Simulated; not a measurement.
# CdIn2O2: what a guessed cell relaxes into, part 2 of 2

The task: take a trial cell of CdIn2O2 to zero force and stress.

DFT PBE, scalar-relativistic, plane waves, PAW. Earlier steps stand in the parts before.

### 5 Spin check on a coarse mesh

File input.yaml:

```yaml
crystal:
  lattice:
    - [3.6654768035, 0.0, 0.0]
    - [-1.8327384018, 3.1743960289, 0.0]
    - [0.0, 0.0, 7.7445814476]
  atoms:
    - { symbol: Cd, position: [0.0, 0.0, 0.0] }
    - { symbol: In, position: [0.6666666667, 0.3333333333, 0.6890538917] }
    - { symbol: In, position: [0.3333333333, 0.6666666667, 0.3109461083] }
    - { symbol: O, position: [0.6666666667, 0.3333333333, 0.3885145234], spin: 1.0 }
    - { symbol: O, position: [0.3333333333, 0.6666666667, 0.6114854766], spin: 1.0 }
basis:
  ecutwfc: 420
kpoints:
  mp_grid: { grid: [6, 6, 2] }
hamiltonian:
  xc: pbe
scf:
  occupations: { method: gaussian, width: 0.1 }
  lower_state_search: "off"
output:
  forces: true
  stress: true
  eigenvalues: true
  populations: true
magnetization:
  spin_polarized: true
```

The run is started by

```sh
$ dft run input.yaml --threads 1 --pin off --max-ram 2560MiB --backend cpu --events-out ev --progress --plain --runs-dir out
```

Output, shortened:

```text
[...]
SCF converged after 16 iterations
Magnetization: -0.0000 μB (29.0000 up, 29.0000 down)
Absolute magnetization: 0.0000 μB (∫|ρ↑−ρ↓|, with the PAW one-centre terms)
Spin contamination: 0.0000 ħ² per cell (⟨S²⟩ above its minimum at these occupations)
[...]
        0.000000      -0.292979      -0.000000
        0.000000      -0.000000       0.069112
  P = ⅓ Tr σ = -0.1723 GPa (-1.723 kbar)
--- Band table (eV; the first three rows and the last of 28) ---
[...]
--- Löwdin populations: 5 sites ---
  site symbol       q [e]    m [muB]
     0     Cd     19.0570    -0.0000
     1     In     12.6350    -0.0000
     2     In     12.6350    -0.0000
     3      O      6.7097     0.0000
     4      O      6.7097     0.0000
  spilling = 0.004373 (of n_electrons = 58.000000)
```

Run time: 7.7 s. Hardware: 1 thread of Intel Xeon at 2.70GHz, shared host; peak memory 0.43 GiB.

By site:

```csv
atom,Löwdin electrons
Cd1,19.06
In2,12.63
In3,12.63
O4,6.71
O5,6.71
```

The Löwdin counts miss 0.25 of the 58 electrons, which the atomic orbitals do not span, so they are no charges.

The same cell is solved with trial moments on O. The largest site moment that stays is 0.00 μB and the cell's total 0.00 μB. The workflow keeps spin only above 0.25 μB on a site, so the next run goes without spin.

### 6 Relaxation on the finer mesh

The end of the coarse run is made exact in the group found at a tolerance of 0.06 Å and reduced to its primitive cell.

File input.yaml:

```yaml
crystal:
  lattice:
    - [3.6654768035, 0.0, 0.0]
    - [-1.8327384018, 3.1743960289, 0.0]
    - [0.0, 0.0, 7.7445814476]
  atoms:
    - { symbol: Cd, position: [0.0, 0.0, 0.0] }
    - { symbol: In, position: [0.6666666667, 0.3333333333, 0.6890538917] }
    - { symbol: In, position: [0.3333333333, 0.6666666667, 0.3109461083] }
    - { symbol: O, position: [0.6666666667, 0.3333333333, 0.3885145234] }
    - { symbol: O, position: [0.3333333333, 0.6666666667, 0.6114854766] }
basis:
  ecutwfc: 420
kpoints:
  mp_grid: { grid: [12, 12, 6] }
hamiltonian:
  xc: pbe
scf:
  occupations: { method: gaussian, width: 0.1 }
output:
  forces: true
  stress: true
  eigenvalues: true
  write_density: true
  write_potential: true
  elf: true
  volumetric_format: npy
relax:
  adjacent_minimum: "off"
  f_tol: 0.01
  max_steps: 80
  cell: { stress_tol: 0.05 }
```

The run is started by

```sh
$ dft run input.yaml --threads 1 --pin off --max-ram 2560MiB --backend cpu --events-out ev --progress --plain --runs-dir out
```

Output:

```text
Warning: RAYON_NUM_THREADS=1 ignored (pool sized by the plan → 1); use --threads N
[... 10 set-up lines as earlier in the session ...]
Crystal: 5 atoms, lattice volume = 90.113 Å³
Basis set: ecut = 420 eV, 1741 PW (Γ), exchange–correlation on 50×50×108 points (8 copies of the dense FFT grid, shifted against one another)
Bands: 35, of which v1, the nominal top of the filled ones, is band 29 counted from 1 (28 counted from 0)
[... 1 set-up line as earlier in the session ...]
Space group: P-3m1 (ITA 164), of the structure as read, at distance tolerance 4.5e-5 Å
k-points: 100 of 864
[... 10 set-up lines as earlier in the session ...]
SCF iter   1: F=—  HF=-20584.398551 eV  |F-HF|=—  |Δ(HF+E_count)|=         —  Δρ=2.97e-3  dr2=1.71e-2  ethr=1.77e-3  ⟨swp⟩=6.2  Hψ=13567  notcnv=0  defer=4
preconditioner: auto → Kerker (q_TF=auto, 2.535 Å⁻¹)  [metal: Δε(μ)=0.093 eV  Ē_g=14.186 eV  σ=0.100 eV  W_gap=0.42  n_scr=24 (ndim 8)  ℏωp=27.7 eV  f_vac=0.017  D(μ)=0.32/eV (n_scr^D=0)]
SCF iter   2: F=—  HF=-20584.397745 eV  |F-HF|=—  |Δ(HF+E_count)|=   8.06e-4  Δρ=1.23e-3  dr2=5.05e-3  ethr=2.95e-5  ⟨swp⟩=1.6  Hψ=4422  notcnv=0  defer=5
SCF iter   3: F=—  HF=-20584.397568 eV  |F-HF|=—  |Δ(HF+E_count)|=   1.77e-4  Δρ=6.81e-4  dr2=2.93e-3  ethr=8.70e-6  ⟨swp⟩=1.0  Hψ=3372  notcnv=0  defer=5
SCF iter   4: F=—  HF=-20584.397189 eV  |F-HF|=—  |Δ(HF+E_count)|=   3.79e-4  Δρ=3.12e-4  dr2=3.58e-4  ethr=5.06e-6  ⟨swp⟩=2.5  Hψ=4769  notcnv=0  defer=5
SCF iter   5: F=—  HF=-20584.397145 eV  |F-HF|=—  |Δ(HF+E_count)|=   4.43e-5  Δρ=1.38e-4  dr2=4.68e-5  ethr=6.17e-7  ⟨swp⟩=1.9  Hψ=3554  notcnv=0  defer=5
SCF iter   6: F=—  HF=-20584.397034 eV  |F-HF|=—  |Δ(HF+E_count)|=   1.11e-4  Δρ=6.62e-5  dr2=5.93e-6  ethr=8.08e-8  ⟨swp⟩=2.0  Hψ=4664  notcnv=0  defer=5
SCF iter   7: F=—  HF=-20584.397035 eV  |F-HF|=—  |Δ(HF+E_count)|=   1.21e-6  Δρ=2.62e-5  dr2=5.58e-7  ethr=1.02e-8  ⟨swp⟩=2.0  Hψ=6175  notcnv=0  defer=5
SCF iter   8: F=-20584.397036 eV  HF=-20584.397036 eV  |F-HF|=9.67e-8  |Δ(HF+E_count)|=   3.54e-7  Δρ=6.31e-6  dr2=3.92e-8  ethr=1.72e-10  ⟨swp⟩=12.6  Hψ=24618  notcnv=0
SCF 1 converged in 8 iterations: F = -20584.397036 eV  dr2 = 3.92e-8
relax step   1: F+E_penalty+E_count = -20584.39703589 eV  Δ(F+E_penalty+E_count) = +0.000e0 eV  max|allowed force component| = 5.774e-2 eV/Å  Δτ_max = 0.0000 Å  P = -0.160 GPa  Ω = 90.113 Å³  (8 SCF iters, dr2 threshold 1.00e-7 eV, accepted)
Crystal: 5 atoms, lattice volume = 90.251 Å³
Basis set: ecut = 420 eV, 1755 PW (Γ), exchange–correlation on 50×50×108 points (8 copies of the dense FFT grid, shifted against one another)
[... 2 set-up lines as earlier in the session ...]
iter 1 solved again at ethr=5.12e-7 eV; its pass at ethr=3.10e-3 eV (dr2=2.97e-4 eV) is discarded
SCF iter   1: F=—  HF=-20584.399072 eV  |F-HF|=—  |Δ(HF+E_count)|=         —  Δρ=7.59e-4  dr2=3.01e-4  ethr=5.12e-7  ⟨swp⟩=2.5  Hψ=18916  notcnv=0
preconditioner: auto → Resta (q_TF=auto, 2.534 Å⁻¹)  ε∞=4.8  [insulator: Δε(μ)=0.121 eV  Ē_g=14.213 eV  σ=0.100 eV  W_gap=0.61  n_scr=24 (ndim 8)  ℏωp=27.6 eV  f_vac=0.018  D(μ)=0.30/eV (n_scr^D=0)  ε∞_Penn≈4.8]
SCF iter   2: F=—  HF=-20584.398845 eV  |F-HF|=—  |Δ(HF+E_count)|=   2.27e-4  Δρ=3.05e-4  dr2=6.46e-5  ethr=5.12e-7  ⟨swp⟩=2.3  Hψ=5776  notcnv=0
SCF iter   3: F=—  HF=-20584.398834 eV  |F-HF|=—  |Δ(HF+E_count)|=   1.09e-5  Δρ=1.49e-4  dr2=1.46e-5  ethr=1.11e-7  ⟨swp⟩=2.0  Hψ=5708  notcnv=0
SCF iter   4: F=—  HF=-20584.398833 eV  |F-HF|=—  |Δ(HF+E_count)|=   1.37e-6  Δρ=4.17e-5  dr2=2.56e-6  ethr=2.52e-8  ⟨swp⟩=2.0  Hψ=6004  notcnv=0
SCF iter   5: F=-20584.398833 eV  HF=-20584.398833 eV  |F-HF|=1.01e-7  |Δ(HF+E_count)|=   3.41e-7  Δρ=1.33e-5  dr2=2.08e-7  ethr=8.62e-10  ⟨swp⟩=7.1  Hψ=22544  notcnv=0
SCF 2 converged in 5 iterations: F = -20584.398833 eV  dr2 = 2.08e-7
relax step   2: F+E_penalty+E_count = -20584.39883342 eV  Δ(F+E_penalty+E_count) = -1.798e-3 eV  max|allowed force component| = 3.407e-2 eV/Å  Δτ_max = 0.0074 Å  P = -0.032 GPa  Ω = 90.251 Å³  energy of the carried Pulay correction = -2.959e-4 eV  (5 SCF iters, dr2 threshold 5.00e-7 eV, accepted)
Crystal: 5 atoms, lattice volume = 90.265 Å³
Basis set: ecut = 420 eV, 1743 PW (Γ), exchange–correlation on 50×50×108 points (8 copies of the dense FFT grid, shifted against one another)
iter 1 solved again at ethr=8.71e-7 eV; its pass at ethr=3.10e-3 eV (dr2=5.05e-4 eV) is discarded
SCF iter   1: F=—  HF=-20584.400156 eV  |F-HF|=—  |Δ(HF+E_count)|=         —  Δρ=5.99e-4  dr2=4.86e-4  ethr=8.71e-7  ⟨swp⟩=2.0  Hψ=18753  notcnv=0
preconditioner: auto → Resta (q_TF=auto, 2.534 Å⁻¹)  ε∞=4.8  [insulator: Δε(μ)=0.129 eV  Ē_g=14.212 eV  σ=0.100 eV  W_gap=0.64  n_scr=24 (ndim 8)  ℏωp=27.6 eV  f_vac=0.018  D(μ)=0.28/eV (n_scr^D=0)  ε∞_Penn≈4.8]
SCF iter   2: F=—  HF=-20584.400083 eV  |F-HF|=—  |Δ(HF+E_count)|=   7.29e-5  Δρ=2.97e-4  dr2=6.27e-5  ethr=8.38e-7  ⟨swp⟩=1.7  Hψ=4647  notcnv=0
SCF iter   3: F=—  HF=-20584.399943 eV  |F-HF|=—  |Δ(HF+E_count)|=   1.39e-4  Δρ=1.31e-4  dr2=1.98e-5  ethr=1.08e-7  ⟨swp⟩=2.0  Hψ=6000  notcnv=0
SCF iter   4: F=—  HF=-20584.399941 eV  |F-HF|=—  |Δ(HF+E_count)|=   2.07e-6  Δρ=3.25e-5  dr2=8.65e-7  ethr=3.41e-8  ⟨swp⟩=2.0  Hψ=3989  notcnv=0
SCF iter   5: F=-20584.399942 eV  HF=-20584.399942 eV  |F-HF|=4.21e-8  |Δ(HF+E_count)|=   3.28e-7  Δρ=7.58e-6  dr2=6.26e-8  ethr=5.06e-10  ⟨swp⟩=9.8  Hψ=23925  notcnv=0
SCF 3 converged in 5 iterations: F = -20584.399942 eV  dr2 = 6.26e-8
relax step   3: F+E_penalty+E_count = -20584.39994158 eV  Δ(F+E_penalty+E_count) = -1.108e-3 eV  max|allowed force component| = 2.690e-2 eV/Å  Δτ_max = 0.0022 Å  P = -0.054 GPa  Ω = 90.265 Å³  energy of the carried Pulay correction = -3.265e-4 eV  (5 SCF iters, dr2 threshold 2.94e-7 eV, accepted)
[... 10 lines left out ...]
relax step   4: F+E_penalty+E_count = -20584.40064080 eV  Δ(F+E_penalty+E_count) = -6.992e-4 eV  max|allowed force component| = 6.327e-3 eV/Å  Δτ_max = 0.0044 Å  P = +0.054 GPa  Ω = 90.039 Å³  energy of the carried Pulay correction = +1.601e-4 eV  (6 SCF iters, dr2 threshold 4.52e-8 eV, accepted)
[... 9 lines left out ...]
relax step   5: F+E_penalty+E_count = -20584.40058566 eV  Δ(F+E_penalty+E_count) = +5.513e-5 eV  max|allowed force component| = 4.455e-3 eV/Å  Δτ_max = 0.0012 Å  P = +0.015 GPa  Ω = 90.070 Å³  energy of the carried Pulay correction = +9.362e-5 eV  (5 SCF iters, dr2 threshold 7.74e-9 eV, accepted)
[... 9 lines left out ...]
relax step   6: F+E_penalty+E_count = -20584.40064932 eV  Δ(F+E_penalty+E_count) = -6.366e-5 eV  max|allowed force component| = 5.006e-3 eV/Å  Δτ_max = 0.0000 Å  P = +0.015 GPa  Ω = 90.070 Å³  stress off target by 5.86e-2 GPa  SCF on the basis re-selected at this cell (its energy is not comparable with the rows above)  (6 SCF iters)
[... 10 lines left out ...]
relax step   7: F+E_penalty+E_count = -20584.40043475 eV  Δ(F+E_penalty+E_count) = +2.146e-4 eV  max|allowed force component| = 1.659e-2 eV/Å  Δτ_max = 0.0023 Å  P = -0.079 GPa  Ω = 90.163 Å³  energy of the carried Pulay correction = -1.939e-4 eV  (5 SCF iters, dr2 threshold 8.60e-9 eV, rejected (line search))
[... 11 lines left out ...]
relax step   8: F+E_penalty+E_count = -20584.40063808 eV  Δ(F+E_penalty+E_count) = +1.124e-5 eV  max|allowed force component| = 1.181e-3 eV/Å  Δτ_max = 0.0006 Å  P = +0.004 GPa  Ω = 90.087 Å³  energy of the carried Pulay correction = -3.272e-5 eV  (7 SCF iters, accepted)
iter 1 solved again at ethr=1.91e-8 eV; its pass at ethr=3.10e-3 eV (dr2=1.11e-5 eV) is discarded
SCF iter   1: F=—  HF=-20584.400777 eV  |F-HF|=—  |Δ(HF+E_count)|=         —  Δρ=6.03e-6  dr2=9.08e-9  ethr=1.91e-8  ⟨swp⟩=3.9  Hψ=23335  notcnv=0
preconditioner: auto → Resta (q_TF=auto, 2.535 Å⁻¹)  ε∞=4.8  [insulator: Δε(μ)=0.130 eV  Ē_g=14.222 eV  σ=0.100 eV  W_gap=0.64  n_scr=24 (ndim 8)  ℏωp=27.7 eV  f_vac=0.019  D(μ)=0.27/eV (n_scr^D=0)  ε∞_Penn≈4.8]
SCF iter   2: F=—  HF=-20584.400677 eV  |F-HF|=—  |Δ(HF+E_count)|=   1.00e-4  Δρ=3.77e-6  dr2=6.25e-9  ethr=1.57e-11  ⟨swp⟩=3.1  Hψ=7935  notcnv=0
SCF iter   3: F=—  HF=-20584.400677 eV  |F-HF|=—  |Δ(HF+E_count)|=  4.87e-10  Δρ=2.31e-6  dr2=1.11e-9  ethr=1.08e-11  ⟨swp⟩=2.0  Hψ=4057  notcnv=0
SCF iter   4: F=—  HF=-20584.400677 eV  |F-HF|=—  |Δ(HF+E_count)|=   1.80e-9  Δρ=7.54e-7  dr2=1.96e-10  ethr=1.92e-12  ⟨swp⟩=2.3  Hψ=5095  notcnv=0
SCF iter   5: F=-20584.400677 eV  HF=-20584.400677 eV  |F-HF|=3.64e-12  |Δ(HF+E_count)|=  1.89e-10  Δρ=7.14e-8  dr2=3.41e-12  ethr=1.00e-12  ⟨swp⟩=5.1  Hψ=16727  notcnv=0
SCF 9 converged in 5 iterations: F = -20584.400677 eV  dr2 = 3.41e-12
relax step   9: F+E_penalty+E_count = -20584.40067718 eV  Δ(F+E_penalty+E_count) = -3.911e-5 eV  max|allowed force component| = 1.187e-3 eV/Å  Δτ_max = 0.0000 Å  P = +0.004 GPa  Ω = 90.087 Å³  stress off target by 1.87e-2 GPa  SCF on the basis re-selected at this cell (its energy is not comparable with the rows above)  (5 SCF iters)
basis re-selected at this cell: Δ(F+E_penalty+E_count) = -3.911e-5 eV, ΔP = +0.000 GPa vs the last step (what re-selecting the basis moved, of the pressure what is left beyond the Pulay correction that the steps carried, after the strain that the cell walked since its last selection, with what the two solves' SCF thresholds leave and, on support functions, any second-order correction that the steps lacked; it is no measure of the basis error at this ecutwfc). This SCF's stress stands 1.87e-2 GPa from its target on what of the cell is left free (relax.cell.stress_tol is 5.00e-2 GPa) and its largest allowed force component is 1.19e-3 eV/Å (relax.f_tol is 1.00e-2 eV/Å): within both
SCF converged after 5 iterations
Free energy (F): -20584.400677 eV
Harris-Foulkes:  -20584.400677 eV  (|F-HF|=3.64e-12)
Internal energy: -20584.399318 eV  (E = F + TS)
E sigma→0 (E₀):  -20584.399998 eV
Entropy (-TS):   -0.001359 eV (-0.272 meV/atom)
Fermi energy:    10.373653 eV
--- Per-component energies (eV) ---
  E_band       = -496.100414
  E_kinetic    = 1340.615251
  E_local      = -6137.306771  (includes V_loc(G=0)·N_el)
  E_nonlocal   = 866.577296
  E_hartree    = 2632.406663
  E_xc         = -752.359391
  E_vxc        = -605.567955  (∫ρ·V_xc dr)
  E_paw        = -12713.628923  (= ΣΔE_a)
  E_vpaw       = -1225.236380  (= ΣTr[D̂ρ^β])
  E_aug_tail   = 0.004787  (compensation charges beyond the density's cutoff)
  E_ewald      = -5820.708230
  E_smearing   = -0.001359  (= −TS)
  E_closure    = -0.000000  (closes the sum)
  Σ components = -20584.400677   (vs F -20584.400677, Δ=0.00e0)
--- Forces (eV/Å), atoms counted from 1 ---
  atom   1  Cd     0.00000000     0.00000000     0.00000000
  atom   2  In    -0.00000000     0.00000000     0.00028561
  atom   3  In     0.00000000     0.00000000    -0.00028561
  atom   4  O      0.00000000     0.00000000     0.00118745
  atom   5  O     -0.00000000    -0.00000000    -0.00118745
  max |Σ_I F_I| component: 3.70e-17 eV/Å
--- Stress (GPa, compression-positive) ---
       -0.003436      -0.000000      -0.000000
       -0.000000      -0.003436       0.000000
       -0.000000       0.000000       0.018729
  P = ⅓ Tr σ = 0.0040 GPa (0.040 kbar)
--- Band table (eV; the first three rows and the last of 100) ---
  k-point 0: bands = ["-92.2556", "-53.3322", "-53.2936", "-53.2936", "-8.9224", "-8.1376", "-4.2586", "-4.2586", "-4.2101", "-4.2101", "-4.1409", "-3.9636", "-3.9636", "-3.9249", "-3.9249", "-3.4495", "1.6969", "1.8481", "1.8481", "1.9443", "1.9443", "3.4285", "4.4303", "6.5449", "6.7725", "6.7725", "7.5499", "7.5499", "9.3846", "10.0059", "13.9585", "17.2692", "17.2692", "17.4344", "18.6736"]
  k-point 1: bands = ["-92.2556", "-53.3322", "-53.2936", "-53.2936", "-8.9220", "-8.1378", "-4.2579", "-4.2579", "-4.2105", "-4.2105", "-4.1396", "-3.9630", "-3.9630", "-3.9258", "-3.9258", "-3.4528", "1.6949", "1.8483", "1.8483", "1.9444", "1.9444", "3.3732", "4.5749", "6.5785", "6.7718", "6.7718", "7.5502", "7.5502", "8.6382", "10.7488", "13.8705", "17.3240", "17.3240", "17.5134", "18.4737"]
  k-point 2: bands = ["-92.2556", "-53.3322", "-53.2936", "-53.2936", "-8.9213", "-8.1383", "-4.2566", "-4.2566", "-4.2114", "-4.2114", "-4.1368", "-3.9617", "-3.9617", "-3.9277", "-3.9277", "-3.4594", "1.6907", "1.8486", "1.8486", "1.9447", "1.9447", "3.2888", "4.8619", "6.7182", "6.7705", "6.7705", "7.5509", "7.5509", "7.7594", "11.5818", "13.6370", "17.4855", "17.4855", "17.7068", "18.1050"]
  k-point 99: bands = ["-92.2554", "-53.3320", "-53.2957", "-53.2957", "-8.4052", "-8.4052", "-4.1591", "-4.0456", "-4.0410", "-4.0410", "-3.9985", "-3.9603", "-3.9603", "-3.9450", "-3.3530", "-3.3530", "1.7446", "1.7446", "1.8796", "1.9352", "1.9352", "3.8367", "3.8367", "4.5150", "5.8864", "7.2573", "7.2573", "9.5230", "9.8744", "9.8744", "12.5548", "13.2753", "13.2753", "16.6550", "17.3831"]
--- Relaxed structure (7 steps of the walk, 6 accepted, 2 SCFs on fresh bases) ---
  F+E_penalty+E_count = -20584.40067718 eV   max|allowed force component| = 1.187e-3 eV/Å   (the final SCF, on the basis selected at the relaxed cell)
  cell:  # Å, volume = 90.0868 Å³
    - [3.6422594959930463, 2.868466470631493e-11, 1.4462748999841843e-18]
    - [-1.8211297480213648, 3.154289250690742, -7.23137449992092e-19]
    - [3.0557535509976338e-18, 2.4066807036720056e-29, 7.841308588777695]
  atoms:
    - { symbol: Cd, position: [8.820811710077908e-35, 1.304416232103768e-34, 2.799898689996972e-20] }
    - { symbol: In, position: [0.6666666666666667, 0.33333333333333337, 0.6890127419350774] }
    - { symbol: In, position: [0.33333333333333337, 0.6666666666666667, 0.31098725806492267] }
    - { symbol: O, position: [0.6666666666666667, 0.33333333333333337, 0.3885069458929487] }
    - { symbol: O, position: [0.33333333333333337, 0.6666666666666667, 0.6114930541070513] }
```

Wall time 2.5 min (1 thread of Intel Xeon at 2.70GHz, shared host); peak memory 0.57 GiB.

Relaxation path:

| step | E - E(step 1) (eV/cell) | largest force component (eV/Å) | pressure (GPa) | volume (Å³) |
| --- | --- | --- | --- | --- |
| 1 | 0.0000 | 0.0577 | -0.16 | 90.11 |
| 2 | -0.0018 | 0.0341 | -0.03 | 90.25 |
| 3 | -0.0029 | 0.0269 | -0.05 | 90.26 |
| 4 | -0.0036 | 0.0063 | 0.05 | 90.04 |
| 5 | -0.0036 | 0.0045 | 0.02 | 90.07 |
| 6 | -0.0036 | 0.0050 | 0.01 | 90.07 |
| 7 | -0.0034 | 0.0166 | -0.08 | 90.16 |
| 8 | -0.0036 | 0.0012 | 0.00 | 90.09 |
| 9 | -0.0036 | 0.0012 | 0.00 | 90.09 |

Step 1 is the start. Steps 6, 9 each repeat the geometry before them on a plane-wave basis chosen anew, so the energy can jump there without any move. Step 7 was tried and not accepted.

|  | before | after | change |
| --- | --- | --- | --- |
| a (Å) | 3.665 | 3.642 | -0.6 % |
| b (Å) | 3.665 | 3.642 | -0.6 % |
| c (Å) | 7.745 | 7.841 | +1.2 % |
| volume (Å³/atom) | 18.02 | 18.02 | 0.0 % |
| shortest distance (Å) | 2.200 | 2.189 | -0.5 % |
| space group (0.01 Å) | P-3m1 | P-3m1 | same |

Forces and stress were held to the start's 12 operations: a distortion of lower symmetry was not tested.

Density in a lattice plane of the grid's cell (edges 3.64 and 7.84 Å, at 0.333 of the third edge), which holds In and O.

Values in e/Å³, 12 rows by 6 columns:
```
 0.15  0.21  0.15  0.10  0.09  0.10
 0.11  0.08  0.11  0.21  0.32  0.21
 0.17  0.09  0.18  1.51  5.05  1.46
 0.25  0.21  0.27  2.95 10.63  2.85
 0.17  0.22  0.18  0.43  1.13  0.42
 0.09  0.08  0.09  0.27  0.60  0.27
 0.17  0.12  0.18  1.61  6.24  1.54
 0.25  0.35  0.27  1.07  3.71  1.03
 0.17  0.27  0.17  0.15  0.20  0.14
 0.11  0.15  0.11  0.05  0.04  0.05
 0.15  0.24  0.15  0.06  0.04  0.06
 0.24  0.48  0.23  0.08  0.06  0.09
```
Columns run along the first of these edges and rows up along the second, over one cell in 6 and 12 even steps from the bottom left corner. Atoms in the plane (fractional): In at (0.67, 0.69), O at (0.67, 0.39).

ELF in the same plane.

Ten even steps from ' ' (0.00) to '@' (0.83):
```
::::::::::::::------::::
::::::::::--==++++====--
::::::::::--==------==--
::......::::::------::::
::......::::::..  ..::::
..::::::..::..      ..::
..--==--::::::      ::::
::==++==::..::::::::::..
..--==--..............  
    ..    ..==######==..
..      ..++%%@@@@@@@@++
::......::##@@##==##@@**
....::..::++@@@@##@@@@++
..::::::..--**@@@@@@##--
::::::::::..::--==--::..
::------::..          ..
::------::::..      ..::
::::::::::::..      ..::
::::::::::::..........::
::::::::::::..........::
```
Columns run along the first of these edges and rows up along the second, over one cell in 12 and 20 even steps from the bottom left corner. Atoms in the plane (fractional): In at (0.67, 0.69), O at (0.67, 0.39).

Both are smooth fields of the valence electrons: close to the nuclei they are not physical.

Outside the cores ELF peaks at 0.85 in the shell around O, 0.7 Å from O.

### 7 What came out

What follows sums up all 2 parts. Changes of volume or cell count from the first structure of part 1.

| quantity | value |
| --- | --- |
| symmetry at the end (tolerance 0.05 Å) | space group P-3m1 (No. 164) |
| conventional cell | a = 3.642 Å, b = 3.642 Å, c = 7.841 Å, α = 90.00°, β = 90.00°, γ = 120.00° |
| volume | 18.02 Å³/atom |
| energy over the elements (uncorrected; H, N, O, F and Cl as molecules) | -0.86 eV/atom |
| gap on the mesh | none (metal) |

What this shows: The space group P-3m1 (No. 164) is kept, and the volume per atom grows by 11.2 % from the first guess. It lies below the elements, which doesn't yet make it stable: competing phases were not computed in this session. No finished test with a distortion of lower symmetry is shown, so the end may be a saddle point. A spin-polarised run here lost its starting moments, which speaks against magnetism, though one start doesn't rule it out. Other magnetic orders were not searched.
